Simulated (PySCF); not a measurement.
# CH₇ClSi₂: core binding energies at several levels of theory, part 2 of 4

PySCF 2.14.0. Atoms count from 0. Earlier steps stand in the parts before.

### Step 5. Core-electron binding energies: PBE0, X2C

The job: settings as JSON, then the geometry in Å.

```
{"job": {"kind": "xps", "xc": "PBE0"}, "charge": 0, "multiplicity": 1}
C     -3.004469    -0.388285    -0.295670
Si    -1.836770     1.073736    -0.294927
Si     0.389767     0.447094     0.076976
Cl    -1.875955     1.967285    -2.181959
H     -3.002465    -0.877107     0.691669
H     -2.698859    -1.126976    -1.051661
H     -4.031561    -0.063558    -0.521774
H     -2.285182     2.100386     0.693415
H      0.536678    -0.214808     1.411959
H      0.799769    -0.521979    -0.985803
H      1.286103     1.641000     0.023784
```

With the program's defaults for keys left out, this is: delta-SCF UKS PBE0, pcX-2 on the ionised atom, pcseg-1 elsewhere, spin-free X2C.

The program printed:

```text
ground state, core basis on atom 0 (C), 134 functions
  cycle   1  E = -1083.41409997  |g| = 3.49e-01
  cycle   2  E = -1083.40741998  |g| = 3.82e-01
  cycle   3  E = -1083.44830365  |g| = 1.71e-02
  cycle   4  E = -1083.44838659  |g| = 8.29e-03
  cycle   5  E = -1083.44840805  |g| = 1.91e-03
  cycle   6  E = -1083.44840998  |g| = 5.27e-04
  cycle   7  E = -1083.44840910  |g| = 7.88e-05
  E(ground) = -1083.44818857 Eh
hole in C 1s of atom 0
  cycle   1  E = -1072.22340607  |g| = 1.51e+00
  cycle   2  E = -1071.88422001  |g| = 1.57e+00
  cycle   3  E = -1072.76081537  |g| = 2.43e-01
  cycle   4  E = -1072.78475511  |g| = 6.35e-02
  cycle   5  E = -1072.78709986  |g| = 1.92e-02
  cycle   6  E = -1072.78733443  |g| = 3.18e-03
  cycle   7  E = -1072.78734614  |g| = 1.33e-03
  cycle   8  E = -1072.78734734  |g| = 4.42e-04
  E(ion) = -1072.78702627 Eh   <S^2> = 0.7627   hole on atom = 1.000   binding energy = 290.105 eV
ground state, core basis on atom 1 (Si), 145 functions
  cycle   1  E = -1083.51696986  |g| = 2.08e-01
  cycle   2  E = -1083.51700309  |g| = 2.97e-02
  cycle   3  E = -1083.51700459  |g| = 2.46e-02
  cycle   4  E = -1083.51714211  |g| = 2.76e-03
  cycle   5  E = -1083.51714570  |g| = 2.68e-04
  E(ground) = -1083.51686792 Eh
hole in Si 1s of atom 1
  cycle   1  E = -1014.62476651  |g| = 4.39e+00
  cycle   2  E = -1014.81937675  |g| = 2.03e+00
  cycle   3  E = -1015.36802220  |g| = 7.46e-01
  cycle   4  E = -1015.67439262  |g| = 2.58e-01
  cycle   5  E = -1015.71497949  |g| = 4.45e-02
  cycle   6  E = -1015.71608420  |g| = 1.66e-02
  cycle   7  E = -1015.71625547  |g| = 3.87e-03
  cycle   8  E = -1015.71626364  |g| = 7.55e-04
  cycle   9  E = -1015.71626377  |g| = 2.30e-04
  E(ion) = -1015.71597137 Eh   <S^2> = 0.7520   hole on atom = 1.000   binding energy = 1844.956 eV
hole in Si 2p of atom 1
  cycle   1  E = -1079.23633437  |g| = 1.23e+00
  cycle   2  E = -1079.11022867  |g| = 1.09e+00
  cycle   3  E = -1079.53077611  |g| = 2.64e-01
  cycle   4  E = -1079.57392919  |g| = 6.66e-02
  cycle   5  E = -1079.57651034  |g| = 1.92e-02
  cycle   6  E = -1079.57676662  |g| = 3.20e-03
  cycle   7  E = -1079.57677186  |g| = 1.04e-03
  cycle   8  E = -1079.57677209  |g| = 3.88e-04
  E(ion) = -1079.57655006 Eh   <S^2> = 0.7532   hole on atom = 1.002   binding energy = 107.222 eV
  2p3/2 = 106.949 eV   2p1/2 = 107.570 eV
ground state, core basis on atom 2 (Si), 145 functions
  cycle   1  E = -1083.51200647  |g| = 2.07e-01
  cycle   2  E = -1083.51206267  |g| = 1.92e-02
  cycle   3  E = -1083.51207462  |g| = 1.18e-02
  cycle   4  E = -1083.51209695  |g| = 1.95e-03
  cycle   5  E = -1083.51209832  |g| = 2.14e-04
  E(ground) = -1083.51164967 Eh
hole in Si 1s of atom 2
  cycle   1  E = -1014.65327019  |g| = 4.38e+00
  cycle   2  E = -1015.14111664  |g| = 1.85e+00
  cycle   3  E = -1015.62978599  |g| = 4.51e-01
  cycle   4  E = -1015.72432832  |g| = 1.57e-01
  cycle   5  E = -1015.73961979  |g| = 3.62e-02
  cycle   6  E = -1015.74035135  |g| = 5.71e-03
  cycle   7  E = -1015.74037388  |g| = 1.33e-03
  cycle   8  E = -1015.74037473  |g| = 2.57e-04
  E(ion) = -1015.73995287 Eh   <S^2> = 0.7520   hole on atom = 1.000   binding energy = 1844.162 eV
hole in Si 2p of atom 2
  cycle   1  E = -1079.26273743  |g| = 1.22e+00
  cycle   2  E = -1079.33835119  |g| = 8.83e-01
  cycle   3  E = -1079.58676872  |g| = 1.22e-01
  cycle   4  E = -1079.59506269  |g| = 5.63e-02
  cycle   5  E = -1079.59694123  |g| = 1.41e-02
  cycle   6  E = -1079.59706566  |g| = 1.52e-03
  cycle   7  E = -1079.59706694  |g| = 6.61e-04
  cycle   8  E = -1079.59706668  |g| = 2.19e-04
  E(ion) = -1079.59665999 Eh   <S^2> = 0.7529   hole on atom = 1.002   binding energy = 106.532 eV
  2p3/2 = 106.331 eV   2p1/2 = 106.946 eV
ground state, core basis on atom 3 (Cl), 145 functions
  cycle   1  E = -1083.63434774  |g| = 3.23e-01
  cycle   2  E = -1083.63448061  |g| = 3.10e-02
  cycle   3  E = -1083.63450567  |g| = 1.94e-02
  cycle   4  E = -1083.63458048  |g| = 3.85e-03
  cycle   5  E = -1083.63458309  |g| = 5.65e-04
  cycle   6  E = -1083.63458532  |g| = 7.84e-05
  E(ground) = -1083.63416009 Eh
hole in Cl 1s of atom 3
  cycle   1  E = -978.55762898  |g| = 5.51e+00
  cycle   2  E = -979.28264113  |g| = 1.96e+00
  cycle   3  E = -979.72744425  |g| = 4.74e-01
  cycle   4  E = -979.80302364  |g| = 1.29e-01
  cycle   5  E = -979.81098909  |g| = 3.69e-02
  cycle   6  E = -979.81169088  |g| = 5.22e-03
  cycle   7  E = -979.81170510  |g| = 1.41e-03
  cycle   8  E = -979.81170560  |g| = 1.02e-04
  E(ion) = -979.81117906 Eh   <S^2> = 0.7512   hole on atom = 1.000   binding energy = 2825.167 eV
hole in Cl 2p of atom 3
  cycle   1  E = -1075.60858554  |g| = 1.66e+00
  cycle   2  E = -1075.79120062  |g| = 1.07e+00
  cycle   3  E = -1076.06941629  |g| = 1.03e-01
  cycle   4  E = -1076.07395235  |g| = 6.10e-02
  cycle   5  E = -1076.07608659  |g| = 1.39e-02
  cycle   6  E = -1076.07618687  |g| = 1.80e-03
  cycle   7  E = -1076.07618898  |g| = 4.63e-04
  E(ion) = -1076.07573621 Eh   <S^2> = 0.7523   hole on atom = 1.001   binding energy = 205.675 eV
  2p3/2 = 205.032 eV   2p1/2 = 206.678 eV
```

It took 24 s on 1 thread of Intel Xeon 6975P-C, shared host; peak memory 0.55 GiB.

The holes in one table. −ε is the ground-state orbital energy:

```tsv
hole	stands for	environment	ΔSCF (eV; 2p as the shell's mean)	−ε (eV)	⟨S²⟩
C1s on C0	C0	methyl carbon bonded to Si	290.11	278.5	0.763
Si1s on Si1	Si1	silicon bonded to C, Cl, Si, H	1844.96	1807.6	0.752
Si2p on Si1	Si1	silicon bonded to C, Cl, Si, H	107.16	100.4	0.753
Si1s on Si2	Si2	silicon bonded to Si, 3 H	1844.16	1806.7	0.752
Si2p on Si2	Si2	silicon bonded to Si, 3 H	106.54	99.6	0.753
Cl1s on Cl3	Cl3	chlorine bonded to Si	2825.17	2776.8	0.751
Cl2p on Cl3	Cl3	chlorine bonded to Si	205.58	197.2	0.752
```

With the spin-orbit splitting: Si1 2p3/2 106.95, 2p1/2 107.57 eV; Si2 2p3/2 106.33, 2p1/2 106.95 eV; Cl3 2p3/2 205.03, 2p1/2 206.68 eV. The table gives each 2p level as the mean over the whole 2p shell (two parts 2p3/2, one part 2p1/2), which differs a little from the single hole in the log.

### Step 6. Core-electron binding energies: PBE, X2C

Same as in step 5 but for these lines:

```diff
@@ -1,2 +1,2 @@
-{"job": {"kind": "xps", "xc": "PBE0"}, "charge": 0, "multiplicity": 1}
+{"job": {"kind": "xps", "xc": "PBE"}, "charge": 0, "multiplicity": 1}
 C     -3.004469    -0.388285    -0.295670
```

Method: delta-SCF UKS PBE, pcX-2 on the ionised atom, pcseg-1 elsewhere, spin-free X2C.

The program printed:

```text
ground state, core basis on atom 0 (C), 134 functions
  cycle   1  E = -1083.28862878  |g| = 4.69e-01
  cycle   2  E = -1083.20631275  |g| = 7.05e-01
  cycle   3  E = -1083.34777750  |g| = 4.82e-02
  cycle   4  E = -1083.34855130  |g| = 2.00e-02
  cycle   5  E = -1083.34868509  |g| = 5.99e-03
  cycle   6  E = -1083.34869589  |g| = 1.42e-03
  cycle   7  E = -1083.34869685  |g| = 2.26e-04
  E(ground) = -1083.34835777 Eh
hole in C 1s of atom 0
  cycle   1  E = -1072.13567717  |g| = 1.52e+00
  cycle   2  E = -1071.18236053  |g| = 1.99e+00
  cycle   3  E = -1072.63736236  |g| = 3.53e-01
  cycle   4  E = -1072.67484410  |g| = 2.00e-01
  cycle   5  E = -1072.69994038  |g| = 5.10e-02
  cycle   6  E = -1072.70152863  |g| = 9.27e-03
  cycle   7  E = -1072.70159182  |g| = 2.21e-03
  cycle   8  E = -1072.70159506  |g| = 3.95e-04
  E(ion) = -1072.70112222 Eh   <S^2> = 0.7605   hole on atom = 1.000   binding energy = 289.726 eV
ground state, core basis on atom 1 (Si), 145 functions
  cycle   1  E = -1083.41736647  |g| = 2.67e-01
  cycle   2  E = -1083.41726608  |g| = 4.76e-02
  cycle   3  E = -1083.41699492  |g| = 5.02e-02
  cycle   4  E = -1083.41759456  |g| = 8.45e-03
  cycle   5  E = -1083.41761741  |g| = 1.29e-03
  cycle   6  E = -1083.41761914  |g| = 2.03e-04
  E(ground) = -1083.41722196 Eh
hole in Si 1s of atom 1
  cycle   1  E = -1014.56023913  |g| = 4.42e+00
  cycle   2  E = -1013.90689416  |g| = 2.60e+00
  cycle   3  E = -1014.62142980  |g| = 1.20e+00
  cycle   4  E = -1015.49835284  |g| = 5.11e-01
  cycle   5  E = -1015.64290309  |g| = 1.57e-01
  cycle   6  E = -1015.65691470  |g| = 7.41e-02
  cycle   7  E = -1015.66048565  |g| = 1.92e-02
  cycle   8  E = -1015.66068895  |g| = 4.82e-03
  cycle   9  E = -1015.66069968  |g| = 1.45e-03
  cycle  10  E = -1015.66070238  |g| = 2.05e-04
  E(ion) = -1015.66028703 Eh   <S^2> = 0.7515   hole on atom = 1.000   binding energy = 1843.760 eV
hole in Si 2p of atom 1
  cycle   1  E = -1079.14725507  |g| = 1.24e+00
  cycle   2  E = -1078.48908067  |g| = 1.54e+00
  cycle   3  E = -1079.36577030  |g| = 4.23e-01
  cycle   4  E = -1079.47519356  |g| = 1.54e-01
  cycle   5  E = -1079.48744708  |g| = 6.46e-02
  cycle   6  E = -1079.49059429  |g| = 1.12e-02
  cycle   7  E = -1079.49065998  |g| = 3.65e-03
  cycle   8  E = -1079.49066608  |g| = 1.18e-03
  cycle   9  E = -1079.49066623  |g| = 2.03e-04
  E(ion) = -1079.49034346 Eh   <S^2> = 0.7519   hole on atom = 1.002   binding energy = 106.856 eV
  2p3/2 = 106.567 eV   2p1/2 = 107.198 eV
ground state, core basis on atom 2 (Si), 145 functions
  cycle   1  E = -1083.41278566  |g| = 2.66e-01
  cycle   2  E = -1083.41280957  |g| = 3.57e-02
  cycle   3  E = -1083.41272776  |g| = 3.16e-02
  cycle   4  E = -1083.41294892  |g| = 8.00e-03
  cycle   5  E = -1083.41296922  |g| = 8.89e-04
  cycle   6  E = -1083.41296775  |g| = 1.64e-04
  E(ground) = -1083.41233883 Eh
hole in Si 1s of atom 2
  cycle   1  E = -1014.58733698  |g| = 4.42e+00
  cycle   2  E = -1014.14386166  |g| = 2.46e+00
  cycle   3  E = -1014.96575566  |g| = 9.81e-01
  cycle   4  E = -1015.57354537  |g| = 4.08e-01
  cycle   5  E = -1015.67008982  |g| = 1.47e-01
  cycle   6  E = -1015.68236533  |g| = 3.97e-02
  cycle   7  E = -1015.68334767  |g| = 9.51e-03
  cycle   8  E = -1015.68340218  |g| = 2.45e-03
  cycle   9  E = -1015.68340447  |g| = 1.03e-03
  cycle  10  E = -1015.68340536  |g| = 2.09e-04
  E(ion) = -1015.68281616 Eh   <S^2> = 0.7515   hole on atom = 1.000   binding energy = 1843.014 eV
hole in Si 2p of atom 2
  cycle   1  E = -1079.17289901  |g| = 1.23e+00
  cycle   2  E = -1078.82068178  |g| = 1.28e+00
  cycle   3  E = -1079.43833199  |g| = 3.07e-01
  cycle   4  E = -1079.49865774  |g| = 1.35e-01
  cycle   5  E = -1079.50821535  |g| = 5.19e-02
  cycle   6  E = -1079.51004424  |g| = 7.37e-03
  cycle   7  E = -1079.51007763  |g| = 2.32e-03
  cycle   8  E = -1079.51008017  |g| = 1.07e-03
  cycle   9  E = -1079.51008083  |g| = 2.14e-04
  E(ion) = -1079.50950828 Eh   <S^2> = 0.7518   hole on atom = 1.002   binding energy = 106.201 eV
  2p3/2 = 105.998 eV   2p1/2 = 106.621 eV
ground state, core basis on atom 3 (Cl), 145 functions
  cycle   1  E = -1083.53590512  |g| = 4.13e-01
  cycle   2  E = -1083.53599254  |g| = 4.96e-02
  cycle   3  E = -1083.53589136  |g| = 4.21e-02
  cycle   4  E = -1083.53628692  |g| = 9.52e-03
  cycle   5  E = -1083.53631258  |g| = 2.08e-03
  cycle   6  E = -1083.53631644  |g| = 3.37e-04
  E(ground) = -1083.53573848 Eh
hole in Cl 1s of atom 3
  cycle   1  E = -978.50384715  |g| = 5.56e+00
  cycle   2  E = -978.80024340  |g| = 2.37e+00
  cycle   3  E = -979.38645816  |g| = 8.88e-01
  cycle   4  E = -979.71736513  |g| = 2.89e-01
  cycle   5  E = -979.75858725  |g| = 1.27e-01
  cycle   6  E = -979.76719902  |g| = 2.36e-02
  cycle   7  E = -979.76749305  |g| = 8.01e-03
  cycle   8  E = -979.76754280  |g| = 5.51e-04
  cycle   9  E = -979.76754362  |g| = 2.10e-04
  E(ion) = -979.76685206 Eh   <S^2> = 0.7509   hole on atom = 1.000   binding energy = 2823.695 eV
hole in Cl 2p of atom 3
  cycle   1  E = -1075.52229508  |g| = 1.67e+00
  cycle   2  E = -1075.40612762  |g| = 1.39e+00
  cycle   3  E = -1075.94805872  |g| = 2.48e-01
  cycle   4  E = -1075.97938848  |g| = 1.46e-01
  cycle   5  E = -1075.99240380  |g| = 4.72e-02
  cycle   6  E = -1075.99357357  |g| = 8.42e-03
  cycle   7  E = -1075.99362095  |g| = 1.79e-03
  cycle   8  E = -1075.99362160  |g| = 6.76e-04
  cycle   9  E = -1075.99362192  |g| = 8.80e-05
  E(ion) = -1075.99303171 Eh   <S^2> = 0.7514   hole on atom = 1.001   binding energy = 205.248 eV
  2p3/2 = 204.576 eV   2p1/2 = 206.236 eV
```

Wall time 13 s (1 thread of Intel Xeon 6975P-C, shared host); peak memory 0.55 GiB.

Binding energies by hole, beside the orbital energy of the ground state; the difference holds orbital relaxation and, for a density functional, its self-interaction error:

```tsv
hole	stands for	environment	ΔSCF (eV; 2p as the shell's mean)	−ε (eV)	⟨S²⟩
C1s on C0	C0	methyl carbon bonded to Si	289.73	269.2	0.760
Si1s on Si1	Si1	silicon bonded to C, Cl, Si, H	1843.76	1784.4	0.751
Si2p on Si1	Si1	silicon bonded to C, Cl, Si, H	106.78	94.9	0.752
Si1s on Si2	Si2	silicon bonded to Si, 3 H	1843.01	1783.5	0.752
Si2p on Si2	Si2	silicon bonded to Si, 3 H	106.21	94.1	0.752
Cl1s on Cl3	Cl3	chlorine bonded to Si	2823.70	2748.2	0.751
Cl2p on Cl3	Cl3	chlorine bonded to Si	205.13	189.9	0.751
```

With the spin-orbit splitting: Si1 2p3/2 106.57, 2p1/2 107.20 eV; Si2 2p3/2 106.00, 2p1/2 106.62 eV; Cl3 2p3/2 204.58, 2p1/2 206.24 eV. The table gives each 2p level as the mean over the whole 2p shell (two parts 2p3/2, one part 2p1/2), which differs a little from the single hole in the log.

### Step 7. Core-electron binding energies: HF, X2C

Same as in step 6 but for these lines:

```diff
@@ -1,2 +1,2 @@
-{"job": {"kind": "xps", "xc": "PBE"}, "charge": 0, "multiplicity": 1}
+{"job": {"kind": "xps", "xc": "HF"}, "charge": 0, "multiplicity": 1}
 C     -3.004469    -0.388285    -0.295670
```

With the program's defaults for keys left out, this is: delta-SCF UKS HF, pcX-2 on the ionised atom, pcseg-1 elsewhere, spin-free X2C.

The program printed:

```text
ground state, core basis on atom 0 (C), 134 functions
  cycle   1  E = -1081.61624948  |g| = 3.54e-01
  cycle   2  E = -1081.66707619  |g| = 1.24e-01
  cycle   3  E = -1081.67294692  |g| = 3.82e-02
  cycle   4  E = -1081.67370584  |g| = 5.11e-03
  cycle   5  E = -1081.67372210  |g| = 1.60e-03
  cycle   6  E = -1081.67372355  |g| = 4.65e-04
  E(ground) = -1081.67372355 Eh
hole in C 1s of atom 0
  cycle   1  E = -1070.44011834  |g| = 1.49e+00
  cycle   2  E = -1070.80421786  |g| = 7.61e-01
  cycle   3  E = -1070.99580670  |g| = 9.76e-02
  cycle   4  E = -1070.99991578  |g| = 1.98e-02
  cycle   5  E = -1071.00049792  |g| = 1.19e-02
  cycle   6  E = -1071.00081973  |g| = 4.77e-03
  cycle   7  E = -1071.00087185  |g| = 1.54e-03
  cycle   8  E = -1071.00087651  |g| = 3.78e-04
  E(ion) = -1071.00087651 Eh   <S^2> = 0.7839   hole on atom = 1.000   binding energy = 290.423 eV
ground state, core basis on atom 1 (Si), 145 functions
  cycle   1  E = -1081.74454543  |g| = 7.32e-02
  cycle   2  E = -1081.74475991  |g| = 7.90e-03
  cycle   3  E = -1081.74477264  |g| = 2.45e-03
  cycle   4  E = -1081.74477456  |g| = 6.72e-04
  cycle   5  E = -1081.74477481  |g| = 1.38e-04
  E(ground) = -1081.74477481 Eh
hole in Si 1s of atom 1
  cycle   1  E = -1012.76511103  |g| = 4.32e+00
  cycle   2  E = -1013.68300619  |g| = 1.05e+00
  cycle   3  E = -1013.82067287  |g| = 1.39e-01
  cycle   4  E = -1013.82924127  |g| = 3.79e-02
  cycle   5  E = -1013.83011109  |g| = 6.16e-03
  cycle   6  E = -1013.83017123  |g| = 2.44e-03
  cycle   7  E = -1013.83018479  |g| = 1.38e-03
  cycle   8  E = -1013.83019021  |g| = 7.05e-04
  cycle   9  E = -1013.83019182  |g| = 2.60e-04
  E(ion) = -1013.83019182 Eh   <S^2> = 0.7551   hole on atom = 1.000   binding energy = 1848.050 eV
hole in Si 2p of atom 1
  cycle   1  E = -1077.47866330  |g| = 1.21e+00
  cycle   2  E = -1077.75209806  |g| = 4.56e-01
  cycle   3  E = -1077.80943819  |g| = 5.47e-02
  cycle   4  E = -1077.81132716  |g| = 1.84e-02
  cycle   5  E = -1077.81166007  |g| = 6.61e-03
  cycle   6  E = -1077.81176788  |g| = 3.39e-03
  cycle   7  E = -1077.81180327  |g| = 1.68e-03
  cycle   8  E = -1077.81181336  |g| = 5.53e-04
  cycle   9  E = -1077.81181412  |g| = 1.60e-04
  E(ion) = -1077.81181412 Eh   <S^2> = 0.7637   hole on atom = 1.002   binding energy = 107.021 eV
  2p3/2 = 106.801 eV   2p1/2 = 107.396 eV
ground state, core basis on atom 2 (Si), 145 functions
  cycle   1  E = -1081.73885239  |g| = 7.18e-02
  cycle   2  E = -1081.73901425  |g| = 5.74e-03
  cycle   3  E = -1081.73902218  |g| = 1.22e-03
  cycle   4  E = -1081.73902297  |g| = 4.27e-04
  E(ground) = -1081.73902297 Eh
hole in Si 1s of atom 2
  cycle   1  E = -1012.79427167  |g| = 4.32e+00
  cycle   2  E = -1013.75482153  |g| = 1.01e+00
  cycle   3  E = -1013.85239790  |g| = 7.62e-02
  cycle   4  E = -1013.85383857  |g| = 1.27e-02
  cycle   5  E = -1013.85394729  |g| = 4.69e-03
  cycle   6  E = -1013.85397917  |g| = 2.46e-03
  cycle   7  E = -1013.85399347  |g| = 1.39e-03
  cycle   8  E = -1013.85400024  |g| = 5.51e-04
  cycle   9  E = -1013.85400124  |g| = 1.74e-04
  E(ion) = -1013.85400124 Eh   <S^2> = 0.7553   hole on atom = 1.000   binding energy = 1847.246 eV
hole in Si 2p of atom 2
  cycle   1  E = -1077.50482211  |g| = 1.20e+00
  cycle   2  E = -1077.80379123  |g| = 3.94e-01
  cycle   3  E = -1077.83057437  |g| = 2.73e-02
  cycle   4  E = -1077.83110853  |g| = 1.03e-02
  cycle   5  E = -1077.83124057  |g| = 5.43e-03
  cycle   6  E = -1077.83130577  |g| = 2.69e-03
  cycle   7  E = -1077.83132664  |g| = 1.17e-03
  cycle   8  E = -1077.83133104  |g| = 4.51e-04
  E(ion) = -1077.83133104 Eh   <S^2> = 0.7626   hole on atom = 1.002   binding energy = 106.334 eV
  2p3/2 = 106.134 eV   2p1/2 = 106.728 eV
ground state, core basis on atom 3 (Cl), 145 functions
  cycle   1  E = -1081.85818427  |g| = 1.15e-01
  cycle   2  E = -1081.85839026  |g| = 9.31e-03
  cycle   3  E = -1081.85840052  |g| = 2.32e-03
  cycle   4  E = -1081.85840189  |g| = 6.38e-04
  cycle   5  E = -1081.85840212  |g| = 2.07e-04
  E(ground) = -1081.85840212 Eh
hole in Cl 1s of atom 3
  cycle   1  E = -976.66260408  |g| = 5.42e+00
  cycle   2  E = -977.76982182  |g| = 1.15e+00
  cycle   3  E = -977.88451571  |g| = 1.02e-01
  cycle   4  E = -977.88642258  |g| = 1.29e-02
  cycle   5  E = -977.88649256  |g| = 3.38e-03
  cycle   6  E = -977.88650233  |g| = 1.29e-03
  cycle   7  E = -977.88650419  |g| = 4.19e-04
  E(ion) = -977.88650419 Eh   <S^2> = 0.7526   hole on atom = 1.000   binding energy = 2829.219 eV
hole in Cl 2p of atom 3
  cycle   1  E = -1073.84351090  |g| = 1.63e+00
  cycle   2  E = -1074.25225686  |g| = 5.57e-01
  cycle   3  E = -1074.29880518  |g| = 2.80e-02
  cycle   4  E = -1074.29928615  |g| = 9.15e-03
  cycle   5  E = -1074.29936954  |g| = 4.15e-03
  cycle   6  E = -1074.29939141  |g| = 1.61e-03
  cycle   7  E = -1074.29939542  |g| = 5.22e-04
  cycle   8  E = -1074.29939597  |g| = 1.87e-04
  E(ion) = -1074.29939597 Eh   <S^2> = 0.7581   hole on atom = 1.001   binding energy = 205.691 eV
  2p3/2 = 205.138 eV   2p1/2 = 206.744 eV
```

It took 14 s on 1 thread of Intel Xeon 6975P-C, shared host; peak memory 0.55 GiB.

The holes in one table. −ε is the ground-state orbital energy:

```tsv
hole	stands for	environment	ΔSCF (eV; 2p as the shell's mean)	−ε (eV)	⟨S²⟩
C1s on C0	C0	methyl carbon bonded to Si	290.42	305.7	0.784
Si1s on Si1	Si1	silicon bonded to C, Cl, Si, H	1848.05	1877.0	0.755
Si2p on Si1	Si1	silicon bonded to C, Cl, Si, H	107.00	116.1	0.764
Si1s on Si2	Si2	silicon bonded to Si, 3 H	1847.25	1876.1	0.755
Si2p on Si2	Si2	silicon bonded to Si, 3 H	106.33	115.2	0.763
Cl1s on Cl3	Cl3	chlorine bonded to Si	2829.22	2862.5	0.753
Cl2p on Cl3	Cl3	chlorine bonded to Si	205.67	218.1	0.758
```

With the spin-orbit splitting: Si1 2p3/2 106.80, 2p1/2 107.40 eV; Si2 2p3/2 106.13, 2p1/2 106.73 eV; Cl3 2p3/2 205.14, 2p1/2 206.74 eV. The table gives each 2p level as the mean over the whole 2p shell (two parts 2p3/2, one part 2p1/2), which differs a little from the single hole in the log.

(Part 2 of 4 ends here.)
